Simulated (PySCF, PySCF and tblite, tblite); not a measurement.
# C₄H₁₂BNO: a path driven as rotation about a bond, and NMR exchange

Aim: the barrier and rate of rotation about a bond in C₄H₁₂BNO (`COB(C)N(C)C`), and what it does to NMR lines.

Computed with tblite 0.8.0 (tight binding) and PySCF 2.14.0 (DFT, with response routines of our own); each step states its level. Atoms count from 0 throughout.

### 1 The starting structure

19 atoms, charge 0, multiplicity 1; geometry from: force field or distance geometry start.

Bonds of the start (Å): B2–C3 1.59, B2–N4 1.55, C0–H7 1.11, C0–H8 1.12, C0–H9 1.11, C0–O1 1.42, C3–H10 1.10, C3–H11 1.11, C3–H12 1.13, C5–H13 1.10, C5–H14 1.12, C5–H15 1.10, C6–H16 1.12, C6–H17 1.11, C6–H18 1.11, N4–C5 1.48, N4–C6 1.46, O1–B2 1.46.

### 2 GFN2-xTB relaxation, start minimum

Job settings and geometry (Å):

```
{"job": {"xc": "GFN2-xTB", "basis": "xTB", "kind": "relax"}, "charge": 0, "multiplicity": 1}
C      2.351700     0.576300     1.000000
O      1.711500     0.992100    -0.201600
B      0.520100     0.162200    -0.392600
C      0.618200    -1.167900    -1.265400
N     -0.832900     0.641800     0.199400
C     -1.809500     0.917700    -0.877100
C     -1.369900    -0.339000     1.135700
H      3.263200     1.196400     1.147300
H      1.695500     0.750600     1.888500
H      2.662800    -0.487700     0.957600
H     -0.039300    -1.110800    -2.150600
H      1.663200    -1.321100    -1.590800
H      0.314500    -2.045100    -0.629300
H     -2.719800     1.363700    -0.441000
H     -1.395900     1.667700    -1.593000
H     -2.089700    -0.007300    -1.409900
H     -0.631100    -0.549500     1.947500
H     -2.281000     0.061100     1.630400
H     -1.641300    -1.291800     0.637600
```

Run with:

```sh
> OMP_NUM_THREADS=1 python ens_run.py task.json out
```

One launch serves the whole session.

Log:

```text
step      E/eV     max force
  0    -623.10177    2.219
  1    -623.27277    1.442
  2    -623.36940    0.700
  3    -623.39233    0.500
  4    -623.41463    0.288
  5    -623.42627    0.368
  6    -623.44992    0.371
  7    -623.46194    0.264
  8    -623.47209    0.244
  9    -623.47973    0.202
 10    -623.48927    0.285
 11    -623.50215    0.391
 12    -623.52090    0.401
 13    -623.54276    0.425
 14    -623.56326    0.459
 15    -623.58794    0.445
 16    -623.61269    0.312
 17    -623.62562    0.328
 18    -623.63810    0.287
 19    -623.65488    0.353
 20    -623.67735    0.400
 21    -623.69898    0.375
 22    -623.71014    0.481
 23    -623.73372    0.454
 24    -623.75647    0.389
 25    -623.78584    0.439
 26    -623.81557    0.361
 27    -623.83794    0.367
 28    -623.86296    0.373
 29    -623.89393    0.389
 30    -623.94169    0.488
 31    -623.97478    0.395
 32    -624.00704    0.447
 33    -624.05250    0.642
 34    -624.12315    0.768
 35    -624.16226    1.452
 36    -624.27147    0.828
 37    -624.33502    0.491
 38    -624.41448    0.866
 39    -624.45176    0.738
 40    -624.49161    0.371
 41    -624.50781    0.228
 42    -624.51998    0.362
 43    -624.53460    0.377
 44    -624.55567    0.346
 45    -624.57817    0.343
 46    -624.59146    0.318
 47    -624.60776    0.311
 48    -624.62415    0.265
 49    -624.63723    0.268
 50    -624.64775    0.256
 51    -624.65733    0.277
 52    -624.66939    0.253
 53    -624.68289    0.340
 54    -624.69878    0.336
 55    -624.71258    0.304
 56    -624.72292    0.225
 57    -624.73023    0.212
 58    -624.73632    0.189
 59    -624.74258    0.191
 60    -624.74941    0.231
 61    -624.75601    0.205
 62    -624.76325    0.207
 63    -624.77139    0.192
 64    -624.78064    0.242
 65    -624.79084    0.254
 66    -624.80102    0.216
 67    -624.80967    0.204
 68    -624.81680    0.189
 69    -624.82328    0.189
 70    -624.82846    0.235
 71    -624.83335    0.176
 72    -624.83816    0.195
 73    -624.84541    0.168
 74    -624.85008    0.167
 75    -624.85621    0.132
 76    -624.85981    0.114
 77    -624.86245    0.104
 78    -624.86470    0.141
 79    -624.86692    0.116
 80    -624.86868    0.099
 81    -624.87014    0.091
 82    -624.87164    0.081
 83    -624.87335    0.101
 84    -624.87493    0.067
 85    -624.87589    0.054
 86    -624.87639    0.054
 87    -624.87677    0.044
 88    -624.87732    0.045
 89    -624.87775    0.044
 90    -624.87813    0.051
 91    -624.87847    0.047
 92    -624.87886    0.038
 93    -624.87931    0.052
 94    -624.87977    0.050
 95    -624.88019    0.053
 96    -624.88058    0.050
 97    -624.88100    0.044
 98    -624.88145    0.051
 99    -624.88195    0.049
100    -624.88243    0.048
101    -624.88292    0.057
102    -624.88347    0.057
103    -624.88430    0.075
104    -624.88535    0.088
105    -624.88641    0.067
106    -624.88710    0.060
107    -624.88752    0.067
108    -624.88789    0.054
109    -624.88826    0.049
110    -624.88873    0.048
111    -624.88906    0.053
112    -624.88957    0.049
113    -624.89004    0.050
114    -624.89053    0.048
115    -624.89101    0.050
116    -624.89159    0.061
117    -624.89220    0.058
118    -624.89261    0.070
119    -624.89295    0.046
120    -624.89318    0.031
121    -624.89337    0.025
122    -624.89347    0.022
123    -624.89357    0.016
124    -624.89361    0.014
125    -624.89364    0.013
126    -624.89367    0.014
127    -624.89370    0.014
128    -624.89373    0.011
129    -624.89376    0.012
130    -624.89380    0.013
131    -624.89384    0.015
132    -624.89389    0.016
133    -624.89392    0.012
134    -624.89395    0.010
135    -624.89398    0.012
136    -624.89400    0.013
137    -624.89402    0.013
138    -624.89404    0.012
139    -624.89407    0.017
140    -624.89410    0.019
141    -624.89415    0.019
142    -624.89421    0.019
143    -624.89430    0.023
144    -624.89442    0.028
145    -624.89456    0.027
146    -624.89471    0.027
147    -624.89488    0.030
148    -624.89506    0.029
149    -624.89522    0.031
150    -624.89532    0.021
151    -624.89538    0.012
152    -624.89540    0.011
153    -624.89542    0.013
154    -624.89545    0.009
155    -624.89548    0.010
156    -624.89549    0.011
157    -624.89551    0.010
158    -624.89553    0.009
159    -624.89555    0.009
160    -624.89556    0.009
161    -624.89557    0.011
162    -624.89559    0.012
163    -624.89561    0.012
164    -624.89563    0.011
165    -624.89566    0.011
166    -624.89569    0.014
167    -624.89573    0.017
168    -624.89577    0.020
169    -624.89583    0.019
170    -624.89593    0.024
171    -624.89612    0.041
172    -624.89639    0.060
173    -624.89683    0.079
174    -624.89727    0.065
175    -624.89752    0.079
176    -624.89812    0.060
177    -624.89837    0.040
178    -624.89882    0.051
179    -624.89914    0.038
180    -624.89931    0.044
181    -624.89957    0.038
182    -624.89976    0.078
183    -624.90007    0.058
184    -624.90039    0.046
185    -624.90089    0.060
186    -624.90111    0.059
187    -624.90144    0.061
188    -624.90196    0.089
189    -624.90224    0.041
190    -624.90251    0.029
191    -624.90283    0.067
192    -624.90301    0.025
193    -624.90315    0.021
194    -624.90334    0.027
195    -624.90344    0.024
196    -624.90359    0.023
197    -624.90366    0.017
198    -624.90372    0.015
199    -624.90376    0.014
200    -624.90380    0.024
201    -624.90383    0.014
202    -624.90386    0.012
203    -624.90391    0.012
204    -624.90395    0.013
205    -624.90401    0.017
206    -624.90405    0.017
207    -624.90409    0.017
208    -624.90413    0.014
209    -624.90417    0.016
210    -624.90420    0.019
211    -624.90423    0.012
212    -624.90426    0.011
213    -624.90429    0.015
214    -624.90431    0.015
215    -624.90433    0.011
216    -624.90436    0.011
217    -624.90439    0.013
218    -624.90442    0.015
219    -624.90447    0.016
220    -624.90452    0.015
221    -624.90457    0.017
222    -624.90462    0.021
223    -624.90468    0.021
224    -624.90474    0.018
225    -624.90481    0.019
226    -624.90487    0.020
227    -624.90493    0.022
228    -624.90499    0.017
229    -624.90503    0.015
230    -624.90506    0.011
231    -624.90509    0.010
232    -624.90511    0.010
233    -624.90513    0.009
234    -624.90515    0.008
235    -624.90516    0.008
236    -624.90517    0.006
237    -624.90517    0.005
238    -624.90518    0.005
239    -624.90518    0.003
240    -624.90519    0.002
```

Relaxing gained 1.803 eV and moved the atoms by 1.17 Å on average (rms).

### 3 Relaxed scan, rotation

Job settings and geometry (Å):

```
{"job": {"xc": "GFN2-xTB", "basis": "xTB", "coordinate": [["t", [1, 2, 4, 5], 0.25], ["t", [1, 2, 4, 6], 0.25], ["t", [3, 2, 4, 5], 0.25], ["t", [3, 2, 4, 6], 0.25]], "kind": "drive"}, "charge": 0, "multiplicity": 1}
C      2.467751    -0.003156     1.151019
O      1.071152     0.065661     1.080507
B      0.355649    -0.030925    -0.087443
C      1.022849    -0.237535    -1.529380
N     -1.038579     0.065349     0.057166
C     -1.997577    -0.007071    -1.018146
C     -1.676641     0.253317     1.340859
H      2.938607     0.799507     0.574185
H      2.747604     0.106688     2.200885
H      2.841096    -0.964972     0.784576
H      0.774826     0.582321    -2.200534
H      2.107090    -0.295693    -1.483619
H      0.673001    -1.154250    -1.999947
H     -2.590107     0.913607    -1.065125
H     -1.492935    -0.145453    -1.968388
H     -2.687528    -0.843990    -0.861226
H     -0.912993     0.301128     2.110275
H     -2.256660     1.182361     1.349263
H     -2.356409    -0.577645     1.557610
```

Log:

```text
point  coordinate     E/eV
  0    -75.700     -624.86602
  1    -61.300     -624.75572
  2    -46.700     -624.59653
  3    -31.700     -624.40155
  4    -15.800     -624.25283
  5      0.000     -624.19970
  6     15.900     -624.25010
  7     31.700     -624.40541
  8     46.700     -624.61091
  9     61.200     -624.76952
 10     75.600     -624.86286
 11     89.900     -624.88618
```

The highest point is number 5, 15.4 kcal/mol above the first.

### 4 Nudged elastic band, leg 1

Changed since step 3:

```diff
@@ -1,2 +1,2 @@
-{"job": {"xc": "GFN2-xTB", "basis": "xTB", "coordinate": [["t", [1, 2, 4, 5], 0.25], ["t", [1, 2, 4, 6], 0.25], ["t", [3, 2, 4, 5], 0.25], ["t", [3, 2, 4, 6], 0.25]], "kind": "drive"}, "charge": 0, "multiplicity": 1}
+{"job": {"xc": "GFN2-xTB", "basis": "xTB", "kind": "neb"}, "charge": 0, "multiplicity": 1}
 C      2.467751    -0.003156     1.151019
```

Log:

```text
image   E - E0 / eV
  0       0.0000
  1       0.1498
  2       0.5223
  3       0.7038
  4       0.3818
  5       0.0635
  6       0.0001
```

The highest point is number 3, 16.2 kcal/mol above the first.

### 5 Saddle search, leg 1

Job settings and geometry (Å):

```
{"job": {"xc": "GFN2-xTB", "basis": "xTB", "kind": "saddle"}, "charge": 0, "multiplicity": 1}
C      2.175995    -1.007614     0.916613
O      0.811157    -0.737414     0.708458
B      0.330008     0.082331    -0.237288
C      1.251268     0.819365    -1.312225
N     -1.134914     0.296842    -0.261235
C     -1.965577    -0.870982    -0.471137
C     -1.640413     1.129839     0.812060
H      2.755533    -0.081723     0.952405
H      2.271254    -1.531158     1.869090
H      2.572700    -1.638396     0.116923
H      0.662504     1.346090    -2.055273
H      1.923352     1.540312    -0.849294
H      1.879979     0.097272    -1.831459
H     -2.984603    -0.543387    -0.692789
H     -1.584514    -1.425720    -1.326533
H     -1.998508    -1.544315     0.398698
H     -0.983645     1.988280     0.939123
H     -2.640137     1.487558     0.552415
H     -1.701438     0.592823     1.771449
```

Log:

```text
step      E/eV     max force
  0    -624.20135   0.0252
  1    -624.20029   0.0742
  2    -624.20189   0.0185
  3    -624.20100   0.0301
  4    -624.20018   0.0534
  5    -624.20006   0.0669
  6    -624.20038   0.0250
  7    -624.20038   0.0090
  8    -624.20040   0.0017
lowest wavenumbers (cm-1): -107.1 29.2 82.7 125.3 133.4 206.7
```

Point group Cs; 1 imaginary mode, 107i cm⁻¹, carried by C5, C6, C3, O1. Steps downhill from it reached both ends.

### 6 Saddle search, other pyramid

Job settings and geometry (Å):

```
{"job": {"xc": "GFN2-xTB", "basis": "xTB", "kind": "saddle"}, "charge": 0, "multiplicity": 1}
C      2.162470    -0.974177     0.947432
O      0.807229    -0.647378     0.761572
B      0.329710     0.113816    -0.233094
C      1.251705     0.766259    -1.359415
N     -1.135957     0.339387    -0.252303
C     -1.552906     1.707765    -0.017307
C     -1.836359    -0.249115    -1.376854
H      2.771708    -0.072057     1.045314
H      2.240698    -1.565155     1.861129
H      2.538451    -1.559607     0.104378
H      0.675195     1.327948    -2.086066
H      1.984221     1.441893    -0.919879
H      1.815876     0.003970    -1.894783
H     -2.629437     1.725421     0.169544
H     -1.038919     2.088040     0.863707
H     -1.335997     2.375549    -0.865113
H     -1.527984    -1.287813    -1.481671
H     -2.911275    -0.220110    -1.182256
H     -1.640583     0.272108    -2.326483
```

Log:

```text
step      E/eV     max force
  0    -624.14511   0.2893
  1    -624.15700   0.0397
  2    -624.15710   0.0326
  3    -624.15717   0.0345
  4    -624.15559   0.1835
  5    -624.15715   0.0226
  6    -624.15723   0.0098
  7    -624.15725   0.0067
  8    -624.15725   0.0058
  9    -624.15726   0.0059
 10    -624.15725   0.0093
 11    -624.15726   0.0000
lowest wavenumbers (cm-1): -102.3 34.2 95.0 131.9 139.5 203.2
```

Point group Cs; 1 imaginary mode, 102i cm⁻¹, carried by C3, C6, C5. Steps downhill from it reached both ends.

### 7 Shieldings, start: PBE0/pcSseg-1 in chloroform

Job settings and geometry (Å):

```
{"job": {"kind": "nmr", "xc": "PBE0", "basis": "pcSseg-1", "solvent": "chloroform", "pop": false}, "charge": 0, "multiplicity": 1}
C      2.467751    -0.003156     1.151019
O      1.071152     0.065661     1.080507
B      0.355649    -0.030925    -0.087443
C      1.022849    -0.237535    -1.529380
N     -1.038579     0.065349     0.057166
C     -1.997577    -0.007071    -1.018146
C     -1.676641     0.253317     1.340859
H      2.938607     0.799507     0.574185
H      2.747604     0.106688     2.200885
H      2.841096    -0.964972     0.784576
H      0.774826     0.582321    -2.200534
H      2.107090    -0.295693    -1.483619
H      0.673001    -1.154250    -1.999947
H     -2.590107     0.913607    -1.065125
H     -1.492935    -0.145453    -1.968388
H     -2.687528    -0.843990    -0.861226
H     -0.912993     0.301128     2.110275
H     -2.256660     1.182361     1.349263
H     -2.356409    -0.577645     1.557610
```

Log:

```text
coarse grid: 15024 points
cycle   1  E = -314.0097072016  dE =  6.678e-01  |g| = 6.459e-01  |ddm| = 3.545e+00
cycle   2  E = -313.9492412130  dE =  6.047e-02  |g| = 8.783e-01  |ddm| = 1.178e+00
cycle   3  E = -314.0945664327  dE = -1.453e-01  |g| = 1.095e-01  |ddm| = 7.236e-01
cycle   4  E = -314.0967079499  dE = -2.142e-03  |g| = 3.428e-02  |ddm| = 9.038e-02
cycle   5  E = -314.0969521576  dE = -2.442e-04  |g| = 1.050e-02  |ddm| = 2.812e-02
cycle   6  E = -314.0969720261  dE = -1.987e-05  |g| = 3.545e-03  |ddm| = 7.980e-03
cycle   7  E = -314.0969745351  dE = -2.509e-06  |g| = 4.140e-04  |ddm| = 2.297e-03
final grid: 142704 points
cycle   8  E = -314.1455420089  dE = -5.722e-05  |g| = 1.155e-02  |ddm| = 3.136e-02
cycle   9  E = -314.1455228586  dE =  1.915e-05  |g| = 1.547e-02  |ddm| = 1.715e-02
cycle  10  E = -314.1455707103  dE = -4.785e-05  |g| = 2.035e-03  |ddm| = 9.958e-03
cycle  11  E = -314.1455715301  dE = -8.198e-07  |g| = 1.624e-04  |ddm| = 1.433e-03
cycle  12  E = -314.1455715344  dE = -4.252e-09  |g| = 8.844e-05  |ddm| = 2.042e-04
cycle  13  E = -314.1455715360  dE = -1.629e-09  |g| = 2.920e-05  |ddm| = 9.209e-05
cycle  14  E = -314.1455715361  dE = -1.643e-10  |g| = 5.627e-06  |ddm| = 2.054e-05
converged SCF energy = -314.1455715361

GIAO shielding tensors (ppm)
atom      isotropic    diamagn.    paramagn.     s11        s22        s33       span
  0 C      131.279     242.597    -111.318    106.076    107.080    180.680     74.604
  1 O      247.255     399.264    -152.009    103.990    289.561    348.214    244.224
  2 B       71.823     197.262    -125.438     52.671     71.169     91.631     38.960
  3 C      192.840     256.592     -63.752    185.806    193.308    199.407     13.601
  4 N      177.502     327.066    -149.564     90.060    212.031    230.416    140.356
  5 C      146.701     246.162     -99.461    125.687    130.653    183.762     58.074
  6 C      150.179     246.545     -96.365    124.855    140.578    185.105     60.249
  7 H       27.801      29.313      -1.512     23.951     25.582     33.871      9.920
  8 H       27.656      28.036      -0.380     23.236     25.950     33.782     10.546
  9 H       27.799      29.305      -1.506     23.952     25.571     33.874      9.921
 10 H       31.562      32.880      -1.318     26.948     29.874     37.863     10.915
 11 H       31.347      32.772      -1.425     26.176     30.348     37.517     11.341
 12 H       31.557      32.881      -1.324     26.933     29.885     37.853     10.920
 13 H       29.164      29.714      -0.550     25.193     26.578     35.722     10.529
 14 H       28.575      31.708      -3.133     23.196     29.933     32.596      9.400
 15 H       29.159      29.709      -0.550     25.186     26.569     35.723     10.537
 16 H       27.689      31.723      -4.034     21.678     29.644     31.744     10.067
 17 H       29.482      29.971      -0.489     25.255     26.946     36.244     10.989
 18 H       29.480      29.966      -0.487     25.254     26.940     36.245     10.990
```

Wall time 31 s (1 thread of Intel Xeon Platinum 8488C, shared host); peak memory 0.93 GiB.

This run: HOMO -6.37 eV, LUMO 1.54 eV; dipole 0.57 D.

### 8 Shieldings, saddle of leg 1: PBE0/pcSseg-1 in chloroform

Job settings and geometry (Å):

```
{"job": {"kind": "nmr", "xc": "PBE0", "basis": "pcSseg-1", "solvent": "chloroform", "pop": false}, "charge": 0, "multiplicity": 1}
C      2.162470    -0.974177     0.947432
O      0.807229    -0.647378     0.761572
B      0.329710     0.113816    -0.233094
C      1.251705     0.766259    -1.359415
N     -1.135957     0.339387    -0.252303
C     -1.938840    -0.841253    -0.503288
C     -1.655584     1.115656     0.856256
H      2.771708    -0.072057     1.045314
H      2.240698    -1.565155     1.861129
H      2.538451    -1.559607     0.104378
H      0.675195     1.327948    -2.086066
H      1.984221     1.441893    -0.919879
H      1.815876     0.003970    -1.894783
H     -2.965724    -0.535186    -0.717707
H     -1.540575    -1.361927    -1.372345
H     -1.954504    -1.540010     0.347156
H     -1.051995     2.014000     0.973027
H     -2.684142     1.410384     0.634090
H     -1.649943     0.563435     1.808526
```

Log:

```text
coarse grid: 15024 points
cycle   1  E = -313.9770595265  dE =  6.339e-01  |g| = 6.506e-01  |ddm| = 3.565e+00
cycle   2  E = -313.9145962397  dE =  6.246e-02  |g| = 8.870e-01  |ddm| = 1.269e+00
cycle   3  E = -314.0636578428  dE = -1.491e-01  |g| = 1.119e-01  |ddm| = 7.634e-01
cycle   4  E = -314.0659136245  dE = -2.256e-03  |g| = 3.509e-02  |ddm| = 9.765e-02
cycle   5  E = -314.0661730500  dE = -2.594e-04  |g| = 8.506e-03  |ddm| = 3.097e-02
cycle   6  E = -314.0661848461  dE = -1.180e-05  |g| = 3.608e-03  |ddm| = 8.406e-03
cycle   7  E = -314.0661874450  dE = -2.599e-06  |g| = 2.715e-04  |ddm| = 2.805e-03
final grid: 142704 points
cycle   8  E = -314.1143133295  dE = -3.879e-05  |g| = 1.193e-02  |ddm| = 2.521e-02
cycle   9  E = -314.1142903147  dE =  2.301e-05  |g| = 1.645e-02  |ddm| = 1.919e-02
cycle  10  E = -314.1143431734  dE = -5.286e-05  |g| = 1.976e-03  |ddm| = 1.123e-02
cycle  11  E = -314.1143439514  dE = -7.780e-07  |g| = 1.186e-04  |ddm| = 1.421e-03
cycle  12  E = -314.1143439540  dE = -2.582e-09  |g| = 4.944e-05  |ddm| = 1.407e-04
cycle  13  E = -314.1143439546  dE = -5.713e-10  |g| = 1.206e-05  |ddm| = 5.528e-05
converged SCF energy = -314.1143439546

GIAO shielding tensors (ppm)
atom      isotropic    diamagn.    paramagn.     s11        s22        s33       span
  0 C      131.487     243.488    -112.001    105.154    106.797    182.511     77.357
  1 O      176.922     399.234    -222.312    -43.706    218.308    356.163    399.870
  2 B       57.389     196.663    -139.274     25.622     59.133     87.413     61.792
  3 C      185.694     256.160     -70.466    179.425    182.252    195.406     15.982
  4 N      235.924     326.449     -90.525    196.621    241.301    269.850     73.229
  5 C      147.492     246.658     -99.165    119.315    138.712    184.451     65.136
  6 C      147.427     246.654     -99.226    119.292    138.555    184.434     65.142
  7 H       27.878      29.257      -1.379     24.191     26.108     33.335      9.145
  8 H       27.643      28.087      -0.444     23.418     25.988     33.525     10.107
  9 H       27.862      29.179      -1.317     24.222     25.899     33.465      9.244
 10 H       31.375      32.840      -1.465     26.934     30.186     37.005     10.071
 11 H       31.213      31.923      -0.710     27.272     29.220     37.146      9.874
 12 H       31.242      31.956      -0.715     27.226     29.336     37.163      9.937
 13 H       29.457      29.922      -0.466     24.971     27.153     36.245     11.274
 14 H       29.150      31.216      -2.065     24.809     27.129     35.513     10.704
 15 H       29.438      30.936      -1.498     24.568     28.271     35.475     10.907
 16 H       29.154      31.222      -2.067     24.801     27.148     35.513     10.711
 17 H       29.457      29.922      -0.466     24.981     27.147     36.243     11.263
 18 H       29.440      30.937      -1.497     24.583     28.265     35.471     10.888
```

Run time: 30 s. Hardware: 1 thread of Intel Xeon Platinum 8488C, shared host; peak memory 1 GiB.

Key values: HOMO -5.80 eV, LUMO 0.56 eV; dipole 2.13 D.

(Continued in part 2 of 2.)
